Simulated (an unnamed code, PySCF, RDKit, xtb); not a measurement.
**Isomers of C2H7OY, a sample narrowed down**

Which of a sample of isomers of C2H7OY is the most stable in the gas at 298.15 K, and what are its properties? The sample is small against all isomers, and the most stable one of this formula need not be in it. One structure proposed beforehand is put among the starts (marked given), to see whether the search confirms or beats it.

Plan: many cheap relaxations first (GFN2-xTB), then density-functional screening, relaxation at PBE0-D4/def2-SVP, vibrations and a final energy. The numbers are computed, not measured.

1 further run of the same task is left out (set aside as unsound or not needed).

## (1) Drawing up candidates

Isomers were drawn by moving bonds and hydrogen atoms under normal valences; this is a sample, not all of them. O–O, O–halogen and N–halogen bonds and N–N–N chains are not drawn. That gives 1 candidate.

```tsv
label	SMILES	spin
c273	[CH3][Y]([CH3])[OH]	singlet
```

Candidates are built by distance geometry, with a force field where one applies, in up to four conformers (letters a to d). 6 more come from a given structure, shaken or with two atoms exchanged.

## (2) Cheap relaxation of all starts

All 10 starts are relaxed the same way. One of them, c273a (given structure), in full:

Contents of start.xyz:

```xyz
11
c273a
C     -0.704100     1.615060    -0.883300
C      1.469220    -0.764550     1.305640
O     -1.283320    -1.794250    -0.723340
Y      0.281850    -0.534410    -0.727420
H     -1.496780     1.668780    -1.633910
H     -1.170330     1.768150     0.100280
H     -0.025950     2.452980    -1.060870
H      0.677630    -0.880970     2.059530
H      2.057610     0.116500     1.578790
H      2.124480    -1.633480     1.388650
H     -1.930310    -2.013810    -1.404060
```

On the command line:

```bash
xtb start.xyz --gfn 2 --opt
```

The log of the run, shortened:

```text
* xtb version 6.7.1
[...]
          :  # basis functions                  29          :
[...]
          :  # electrons                        24          :
[...]
          :  Hamiltonian                  GFN2-xTB          :
[...]
          :  net charge                          0          :
          :  unpaired electrons                  0          :
[...]
   *** convergence criteria satisfied after 66 iterations ***
[...]
   *** GEOMETRY OPTIMIZATION CONVERGED AFTER 1 ITERATIONS ***
[...]
   *** convergence criteria satisfied after 3 iterations ***
[...]
         ::                     SUMMARY                     ::
         :::::::::::::::::::::::::::::::::::::::::::::::::::::
         :: total energy             -13.091342798149 Eh    ::
         :: gradient norm              0.000882295178 Eh/a0 ::
         :: HOMO-LUMO gap              0.929755542013 eV    ::
         ::.................................................::
         :: SCC energy               -13.212545237008 Eh    ::
         :: -> isotropic ES            0.059447767729 Eh    ::
         :: -> anisotropic ES          0.001163444960 Eh    ::
         :: -> anisotropic XC          0.001335580008 Eh    ::
         :: -> dispersion             -0.004437249987 Eh    ::
         :: repulsion energy           0.121202438859 Eh    ::
         :: add. restraining           0.000000000000 Eh    ::
         :: total charge              -0.000000000006 e     ::
         :::::::::::::::::::::::::::::::::::::::::::::::::::::
[...]
        12        2.0000           -0.3463903              -9.4258 (HOMO)
        13                         -0.3122224              -8.4960 (LUMO)
[...]
     #   Z          covCN         q      C6AA      α(0)
     1   6          3.556    -0.225    26.119     7.460
     2   6          3.556    -0.225    26.109     7.458
     3   8          1.494    -0.636    26.198     6.902
     4  39          2.352     0.511   317.306    40.364
     5   1          0.928     0.051     2.309     2.376
     6   1          0.941     0.057     2.232     2.336
     7   1          0.926     0.044     2.402     2.423
     8   1          0.943     0.059     2.203     2.320
     9   1          0.927     0.046     2.364     2.404
    10   1          0.927     0.049     2.330     2.387
    11   1          0.851     0.269     0.816     1.416
[...]
     #   Z sym  total        # sym  WBO       # sym  WBO       # sym  WBO
 ---------------------------------------------------------------------------
     1   6      3.932 --     7      0.958     5      0.955     6      0.926
                             4      0.782     2      0.207     3      0.102
     2   6      3.931 --    10      0.960     9      0.953     8      0.927
                             4      0.771     1      0.207     3      0.110
     3   8      1.964 --    11      0.897     4      0.849     2      0.110
                             1      0.102
     4  39      2.721 --     3      0.849     1      0.782     2      0.771
     5   1      0.997 --     1      0.955
     6   1      0.997 --     1      0.926
     7   1      0.998 --     1      0.958
     8   1      0.996 --     2      0.927
     9   1      0.998 --     2      0.953
    10   1      0.997 --     2      0.960
[...]
molecular dipole:
                 x           y           z       tot (Debye)
 q only:        0.693       0.570      -0.458
   full:        0.772       0.247      -1.061       3.392
molecular quadrupole (traceless):
[...]
          | TOTAL ENERGY              -13.091342798149 Eh   |
          | GRADIENT NORM               0.000882295178 Eh/α |
          | HOMO-LUMO GAP               0.929755542013 eV   |
           -------------------------------------------------
[...]
```

## (3) What the search left

10 of the 10 relaxations converged; 5 ended on a minimum already found. 5 distinct structures remain:

```tsv
label	start	SMILES after	spin	energy (kcal/mol)	note
c194	altered	[CH3][O][YH][CH3] ‡	singlet	0.0	
c994	altered	[CH3][C][OH].[YH3] ‡	singlet	6.1	loosely bound
c273a	given	[CH3][Y]([CH3])[OH] ‡	singlet	27.7	
c478	altered	[CH][YH][CH3].[OH2] ‡	singlet	115.2	loosely bound
c653	altered	[CH][YH][CH3].[OH2] ‡	triplet	118.0	loosely bound
```

‡ marks the bonded skeleton alone, with all bonds drawn single: no Lewis structure was assigned that passes a check against the bond lengths.

GFN2-xTB has no spin polarisation, so it can't rank spin states and is rough for open shells.

## (4) Single points on the low minima

A choice of the minima (the low ones first, few conformers of a pattern, up to a cap) and the lowest that fell apart get a single point at r2SCAN-D4/def2-SVP on the tight-binding geometry, and one at HF/STO-3G for comparison. The lowest singlets are also tried as triplets at the same geometry (label ending in t). The first, c273a:

Contents of input.yaml:

```yaml
crystal:
  periodic: [false, false, false]
  atoms:
    - symbol: C
      position_ang: [-0.704100, 1.615060, -0.883300]
    - symbol: C
      position_ang: [1.469220, -0.764550, 1.305640]
    - symbol: O
      position_ang: [-1.283320, -1.794250, -0.723340]
    - symbol: "Y"
      position_ang: [0.281850, -0.534410, -0.727420]
    - symbol: H
      position_ang: [-1.496780, 1.668780, -1.633910]
    - symbol: H
      position_ang: [-1.170330, 1.768150, 0.100280]
    - symbol: H
      position_ang: [-0.025950, 2.452980, -1.060870]
    - symbol: H
      position_ang: [0.677630, -0.880970, 2.059530]
    - symbol: H
      position_ang: [2.057610, 0.116500, 1.578790]
    - symbol: H
      position_ang: [2.124480, -1.633480, 1.388650]
    - symbol: H
      position_ang: [-1.930310, -2.013810, -1.404060]
basis:
  gaussian:
    orbitals: def2-SVP
scf:
  lower_state_search: "off"
output:
  orbitals: {seedname: orbitals}
magnetization:
  spin_polarized: false
hamiltonian:
  xc: {name: r2SCAN}
  dispersion: d4
```

On the command line:

```bash
dft run input.yaml --threads 2 --pin off --max-ram 5220MiB --events-out events.jsonl --progress --plain --runs-dir runs
```

The log of the run, shortened:

```text
Warning: RAYON_NUM_THREADS=2 ignored (pool sized by the plan → 2); use --threads N
Functional definition: r2SCAN
  name "r2SCAN"
[...]
1154 factors; their error is unknown
[...]
mean field -5273.64716080 eV, -193.8029585531 hartree, gradient 4.7e-6 eV, S^2 0.000000; 0 other end points of the search recorded, 0 dependent functions left out
reference -5273.64718840 eV, -193.8029595672 hartree; 19, 19 occupied and 89, 89 virtual orbitals, 1154 factors
Total energy: -5273.68973114 eV, -193.8045229842 hartree
Checks for a lower state left out: stability, starts, cluster_reference, orbital_swaps, neighbouring_geometries, increment
```

Wall time 2.1 s (2 threads of Arm Neoverse V1, shared host).

Relative energies in kcal/mol, each column from its lowest structure that stays in one piece:

```tsv
label	SMILES	spin	GFN2-xTB	HF/STO-3G	r2SCAN-D4/def2-SVP
c273a	[CH3][Y]([CH3])[OH] ‡	singlet	27.7	0.0	0.0
c194	[CH3][O][YH][CH3] ‡	singlet	0.0	34.2	32.6
c273at	[CH3][Y]([CH3])[OH] ‡	triplet	–	–	63.1
c194t	[CH3][O][YH][CH3] ‡	triplet	–	–	96.3
c994	[CH3][C][OH].[YH3] ‡	singlet	6.1	121.0	125.9
c478	[CH][YH][CH3].[OH2] ‡	singlet	115.2	158.0	158.1
c994t	[CH3][C][OH].[YH3] ‡	triplet	–	–	160.3
```

‡ marks the bonded skeleton alone, with all bonds drawn single: no Lewis structure was assigned that passes a check against the bond lengths.

## (5) Refinement at PBE0-D4/def2-SVP

3 candidates are relaxed at PBE0-D4/def2-SVP (chosen among the lowest in one piece, with other spins of them). The first, c273a:

Contents of input.yaml:

```yaml
crystal:
  periodic: [false, false, false]
  atoms:
    - {symbol: C, position_ang: [-0.704100, 1.615060, -0.883300]}
    - {symbol: C, position_ang: [1.469220, -0.764550, 1.305640]}
    - {symbol: O, position_ang: [-1.283320, -1.794250, -0.723340]}
    - {symbol: Y, position_ang: [0.281850, -0.534410, -0.727420]}
    - {symbol: H, position_ang: [-1.496780, 1.668780, -1.633910]}
    - {symbol: H, position_ang: [-1.170330, 1.768150, 0.100280]}
    - {symbol: H, position_ang: [-0.025950, 2.452980, -1.060870]}
    - {symbol: H, position_ang: [0.677630, -0.880970, 2.059530]}
    - {symbol: H, position_ang: [2.057610, 0.116500, 1.578790]}
    - {symbol: H, position_ang: [2.124480, -1.633480, 1.388650]}
    - {symbol: H, position_ang: [-1.930310, -2.013810, -1.404060]}
basis:
  gaussian:
    orbitals: def2-SVP
hamiltonian:
  xc: pbe0
  dispersion: d4
scf:
  lower_state_search: "off"
relax:
  f_tol: 0.003
```

On the command line:

```bash
dft run input.yaml --threads 2 --pin off --max-ram 5220MiB --events-out events.jsonl --progress --plain --runs-dir runs
```

The log of the run, shortened:

```text
Warning: RAYON_NUM_THREADS=2 ignored (pool sized by the plan → 2); use --threads N
[...]
Functional definition: PBE0
  name "PBE0"
[...]
1166 factors; integrals over basis functions are off by at most 3.4e-4 eV
[...]
mean field -5270.44693413 eV, -193.6853523922 hartree, gradient 8.1e-6 eV, S^2 0.000000; 0 other end points of the search recorded, 0 dependent functions left out
[...]
reference -5270.44699183 eV, -193.6853545123 hartree; 19, 19 occupied and 89, 89 virtual orbitals, 1166 factors
relax step   1: F+E_penalty+E_count = -5270.58743641 eV  Δ(F+E_penalty+E_count) = +0.000e0 eV  max|allowed force component| = 6.691e-1 eV/Å  Δτ_max = 0.0000 Å  (16 SCF iters, accepted)
[...]
relax step   7: F+E_penalty+E_count = -5270.80525813 eV  Δ(F+E_penalty+E_count) = -1.169e-2 eV  max|allowed force component| = 3.673e-2 eV/Å  Δτ_max = 0.1743 Å  (20 SCF iters, accepted)
[...]
Atom 2 at    -1.205818    -1.916245    -1.045808 Å, force    -0.001864    -0.001001    -0.001105 eV/Å
Atom 3 at     0.153770    -0.480729    -0.726533 Å, force     0.000127     0.000251     0.000692 eV/Å
Atom 4 at    -1.271639     1.968425    -1.740659 Å, force     0.001140    -0.000184     0.001516 eV/Å
Atom 5 at    -1.399379     1.879065     0.016880 Å, force     0.000952    -0.000094    -0.001505 eV/Å
Atom 6 at     0.087251     2.483039    -0.717601 Å, force    -0.001422    -0.001080    -0.000415 eV/Å
Atom 7 at     0.746303    -0.639254     2.129913 Å, force     0.000853     0.000233    -0.001293 eV/Å
Atom 8 at     2.191704     0.025376     1.365931 Å, force    -0.000198    -0.000470    -0.000045 eV/Å
Atom 9 at     1.909879    -1.729182     1.374619 Å, force    -0.000107     0.001117    -0.000535 eV/Å
Atom 10 at    -1.919633    -2.551657    -1.077350 Å, force     0.001508     0.000796     0.000598 eV/Å
Dipole moment:     0.241768    -0.286493    -0.587042 e Å
Checks for a lower state left out: stability, starts, cluster_reference, orbital_swaps, neighbouring_geometries, increment
```

It took 65 s on 2 threads of Arm Neoverse V1, shared host.

Energy change by step (eV): 0.0000, 0.0028, -0.0686, -0.1146, -0.1751, -0.2061, -0.2178, -0.2141, -0.2186, -0.2189, -0.1886, -0.2191, -0.2191, -0.2192, -0.2193, -0.2194, -0.2194, -0.2195, -0.2195, -0.2196, -0.2196, -0.2196, -0.2196, -0.2196, -0.2196, -0.2197, -0.2197.

After the run. Bond lengths: C1–Y4 2.355 Å, C2–Y4 2.355 Å, O3–Y4 2.003 Å, C1–H5 1.107 Å, C1–H6 1.108 Å, C1–H7 1.109 Å, C2–H8 1.108 Å, C2–H9 1.108 Å, C2–H10 1.107 Å, O3–H11 0.956 Å. Some angles: C1–Y4–C2 109.6°, C1–Y4–O3 114.4°, C2–Y4–O3 114.4°, Y4–C1–H5 116.0°, Y4–C1–H6 109.7°, Y4–C1–H7 112.7°, Y4–C2–H8 109.7°, Y4–C2–H9 112.7°, Y4–C2–H10 116.0°, Y4–O3–H11 171.2°.

## (6) After refinement

```tsv
label	spin	r2SCAN-D4/def2-SVP (kcal/mol)	PBE0-D4/def2-SVP, relaxed (kcal/mol)	time
c273a	singlet	0.0	0.0	65 s
c194	singlet	32.6	15.7	36 s
c273at	triplet	63.1	56.3	2.1 min
```

c273a: Bond lengths: C1–Y4 2.355 Å, C2–Y4 2.355 Å, O3–Y4 2.003 Å, C1–H5 1.107 Å, C1–H6 1.108 Å, C1–H7 1.109 Å, C2–H8 1.108 Å, C2–H9 1.108 Å, C2–H10 1.107 Å, O3–H11 0.956 Å. Some angles: C1–Y4–C2 109.6°, C1–Y4–O3 114.4°, C2–Y4–O3 114.4°, Y4–C1–H5 116.0°, Y4–C1–H6 109.7°, Y4–C1–H7 112.7°, Y4–C2–H8 109.7°, Y4–C2–H9 112.7°, Y4–C2–H10 116.0°, Y4–O3–H11 171.2°.

c194: Bond lengths: C1–O3 1.382 Å, C2–Y4 2.342 Å, O3–Y4 1.997 Å, C1–H5 1.106 Å, C1–H6 1.106 Å, C1–H7 1.106 Å, C2–H8 1.109 Å, C2–H9 1.106 Å, C2–H10 1.109 Å, Y4–H11 2.009 Å. Some angles: C1–O3–Y4 174.2°, C2–Y4–O3 113.0°, O3–C1–H5 111.6°, O3–C1–H6 111.6°, O3–C1–H7 111.6°, C2–Y4–H11 112.6°, O3–Y4–H11 115.7°, Y4–C2–H8 109.4°, Y4–C2–H9 117.1°, Y4–C2–H10 111.5°.

c273at: Bond lengths: C1–Y4 2.451 Å, C2–Y4 2.451 Å, O3–Y4 1.982 Å, C1–H5 1.100 Å, C1–H6 1.100 Å, C1–H7 1.099 Å, C2–H8 1.100 Å, C2–H9 1.099 Å, C2–H10 1.100 Å, O3–H11 0.956 Å. Some angles: C1–Y4–C2 156.0°, C1–Y4–O3 102.0°, C2–Y4–O3 102.0°, Y4–C1–H5 102.3°, Y4–C1–H6 102.3°, Y4–C1–H7 108.6°, Y4–C2–H8 102.3°, Y4–C2–H9 108.6°, Y4–C2–H10 102.3°, Y4–O3–H11 180.0°.

## (7) Are they minima? Harmonic frequencies

The lowest few in one piece go on as finalists. Harmonic vibrations at PBE0-D4/def2-SVP test each finalist and give the zero-point energy and the thermal terms. The first, c273a:

Contents of input.yaml:

```yaml
crystal:
  periodic: [false, false, false]
  atoms:
    - {symbol: C, position_ang: [-0.701289, 1.711701, -0.827698]}
    - {symbol: C, position_ang: [1.408850, -0.750539, 1.248296]}
    - {symbol: O, position_ang: [-1.205818, -1.916245, -1.045808]}
    - {symbol: Y, position_ang: [0.153770, -0.480729, -0.726533]}
    - {symbol: H, position_ang: [-1.271639, 1.968425, -1.740659]}
    - {symbol: H, position_ang: [-1.399379, 1.879065, 0.016880]}
    - {symbol: H, position_ang: [0.087251, 2.483039, -0.717601]}
    - {symbol: H, position_ang: [0.746303, -0.639254, 2.129913]}
    - {symbol: H, position_ang: [2.191704, 0.025376, 1.365931]}
    - {symbol: H, position_ang: [1.909879, -1.729182, 1.374619]}
    - {symbol: H, position_ang: [-1.919633, -2.551657, -1.077350]}
basis:
  gaussian:
    orbitals: def2-SVP
hamiltonian:
  xc: {name: PBE0}
  dispersion: d4
scf:
  lower_state_search: "off"
phonons: {}
```

On the command line:

```bash
dft run input.yaml --threads 2 --pin off --max-ram 5220MiB --events-out events.jsonl --progress --plain --runs-dir runs
```

The log of the run, shortened:

```text
Warning: RAYON_NUM_THREADS=2 ignored (pool sized by the plan → 2); use --threads N
Functional definition: PBE0
  name "PBE0"
[...]
1167 factors; integrals over basis functions are off by at most 3.5e-4 eV
[...]
mean field -5270.66858446 eV, -193.6934978913 hartree, gradient 6.4e-7 eV, S^2 0.000000; 0 other end points of the search recorded, 0 dependent functions left out
[...]
reference -5270.66863964 eV, -193.6934999192 hartree; 19, 19 occupied and 89, 89 virtual orbitals, 1167 factors
[...]
1167 factors; integrals over basis functions are off by at most 3.5e-4 eV
mean field -5270.66844232 eV, -193.6934926678 hartree, gradient 9.2e-7 eV, S^2 0.000000; 0 other end points of the search recorded, 0 dependent functions left out
[...]
reference -5270.66849749 eV, -193.6934946955 hartree; 19, 19 occupied and 89, 89 virtual orbitals, 1167 factors
[...]
1167 factors; integrals over basis functions are off by at most 3.5e-4 eV
[...]
Atom 4 at    -1.271639     1.968425    -1.740659 Å, force     0.001126    -0.000180     0.001492 eV/Å
Atom 5 at    -1.399379     1.879065     0.016880 Å, force     0.000945    -0.000088    -0.001521 eV/Å
Atom 6 at     0.087251     2.483039    -0.717601 Å, force    -0.001410    -0.001078    -0.000437 eV/Å
Atom 7 at     0.746303    -0.639254     2.129913 Å, force     0.000862     0.000207    -0.001278 eV/Å
Atom 8 at     2.191704     0.025376     1.365931 Å, force    -0.000181    -0.000468    -0.000046 eV/Å
Atom 9 at     1.909879    -1.729182     1.374619 Å, force    -0.000086     0.001102    -0.000529 eV/Å
Atom 10 at    -1.919633    -2.551657    -1.077350 Å, force     0.001524     0.000812     0.000604 eV/Å
Dipole moment:     0.241770    -0.286492    -0.587040 e Å
Vibrations: 40.41 51.16 68.89 104.15 117.34 300.44 343.77 379.38 384.07 428.67 440.80 463.24 463.98 660.42 1140.29 1142.82 1401.96 1406.43 1408.17 1413.19 2993.09 2994.78 3079.89 3081.42 3094.76 3095.16 4015.43 cm⁻¹, zero-point energy 2.139604 eV
Checks for a lower state left out: stability, starts, cluster_reference, orbital_swaps, neighbouring_geometries, increment
```

Wall time 2.5 min (2 threads of Arm Neoverse V1, shared host).

## (8) Thermal terms of the finalists

At 298.15 K and 1 atm, ideal gas, rigid rotor and harmonic oscillator:

```tsv
label	SMILES	spin	point group	lowest mode (cm⁻¹)	zero-point (kcal/mol)	G − E (kcal/mol)
c273a	[CH3][Y]([CH3])[OH] ‡	singlet	Cs	40	49.3	27.1
c194	[CH3][O][YH][CH3] ‡	singlet	C1	18	49.3	26.3
c273at	[CH3][Y]([CH3])[OH] ‡	triplet	C2v	78	48.6	26.5
```

Chiral structures get −RT ln 2 for their mirror image.

‡ marks the bonded skeleton alone, with all bonds drawn single: no Lewis structure was assigned that passes a check against the bond lengths.

## (9) Energies at the top level

Single points at CCSD(T)/def2-SVP + MP2/def2-TZVPP - MP2/def2-SVP on the refined geometries decide the order.

c273a, CCSD(T)/def2-SVP:

input.yaml, as its differences from that of step 7:

```diff
@@ -17,7 +17,4 @@
     orbitals: def2-SVP
-hamiltonian:
-  xc: {name: PBE0}
-  dispersion: d4
-scf:
-  lower_state_search: "off"
-phonons: {}
+correlation:
+  method: ccsd_t
+  frozen_orbitals: {C: 1, O: 1, "Y": 0, H: 0}
```

On the command line:

```bash
dft run input.yaml --threads 2 --pin off --max-ram 5220MiB --events-out events.jsonl --progress --plain --runs-dir runs
```

The log of the run, shortened:

```text
Warning: RAYON_NUM_THREADS=2 ignored (pool sized by the plan → 2); use --threads N
Functional definition: HF
  name "HF"
[...]
1104 factors; integrals over basis functions are off by at most 1.2e-3 eV
[...]
mean field -5237.58930179 eV, -192.4778566752 hartree, gradient 1.2e-6 eV, S^2 0.000000; 0 other end points of the search recorded, 0 dependent functions left out
3 core orbitals not correlated: weight in the atoms' cores, before any rotation towards them, 1.000 or more for the frozen orbitals, at most 0.000 for the correlated occupied ones
reference -5237.58930179 eV, -192.4778566752 hartree; 16, 16 occupied and 89, 89 virtual orbitals, 1104 factors
second order -18.26114119 eV of doubles, -0.00000000 eV of singles
cycle   1  -18.85322334 eV  change   -5.9e-1 eV  update   1.1e-1
[...]
cycle  10  -19.43298074 eV  change   -8.9e-6 eV  update   3.2e-5
perturbative correction -0.52894180 eV, -0.0194382526 hartree
Total energy: -5257.55122433 eV, -193.2114437978 hartree
```

Run time: 14 s. Hardware: 2 threads of Arm Neoverse V1, shared host; peak memory 0.59 GiB.

## (10) c273a at MP2/def2-TZVPP

input.yaml, as its differences from that of step 9:

```diff
@@ -6,3 +6,3 @@
     - {symbol: O, position_ang: [-1.205818, -1.916245, -1.045808]}
-    - {symbol: Y, position_ang: [0.153770, -0.480729, -0.726533]}
+    - {symbol: "Y", position_ang: [0.153770, -0.480729, -0.726533]}
     - {symbol: H, position_ang: [-1.271639, 1.968425, -1.740659]}
@@ -15,6 +15,3 @@
 basis:
-  gaussian:
-    orbitals: def2-SVP
-correlation:
-  method: ccsd_t
-  frozen_orbitals: {C: 1, O: 1, "Y": 0, H: 0}
+  gaussian: {orbitals: def2-TZVPP}
+correlation: {method: mp2, frozen_orbitals: {C: 1, O: 1, "Y": 0, H: 0}}
```

On the command line:

```bash
dft run input.yaml --threads 2 --pin off --max-ram 5220MiB --events-out events.jsonl --progress --plain --runs-dir runs
```

The log of the run:

```text
Warning: RAYON_NUM_THREADS=2 ignored (pool sized by the plan → 2); use --threads N
Functional definition: HF
  name "HF"
  exchange = exact_x
  correlation = 0
1482 factors; integrals over basis functions are off by at most 1.2e-3 eV
mean field evaluation 1: about -5235.4871 eV, gradient 5.9e1 eV
mean field evaluation 2: about -5235.5632 eV, gradient 5.9e1 eV
mean field evaluation 4: about -5242.7444 eV, gradient 5.0e0 eV
mean field evaluation 8: about -5242.8526 eV, gradient 5.1e-1 eV
mean field -5242.85468208 eV, -192.6713558321 hartree, gradient 3.5e-6 eV, S^2 0.000000; 0 other end points of the search recorded, 0 dependent functions left out
3 core orbitals not correlated: weight in the atoms' cores, before any rotation towards them, 1.000 or more for the frozen orbitals, at most 0.000 for the correlated occupied ones
reference -5242.85468208 eV, -192.6713558321 hartree; 16, 16 occupied and 228, 228 virtual orbitals, 1482 factors
second order -23.86070249 eV of doubles, -0.00000000 eV of singles
Total energy: -5266.71538458 eV, -193.5482204753 hartree
```

Wall time 4.8 s (2 threads of Arm Neoverse V1, shared host); peak memory 0.55 GiB.

[end of part 1 of 2]
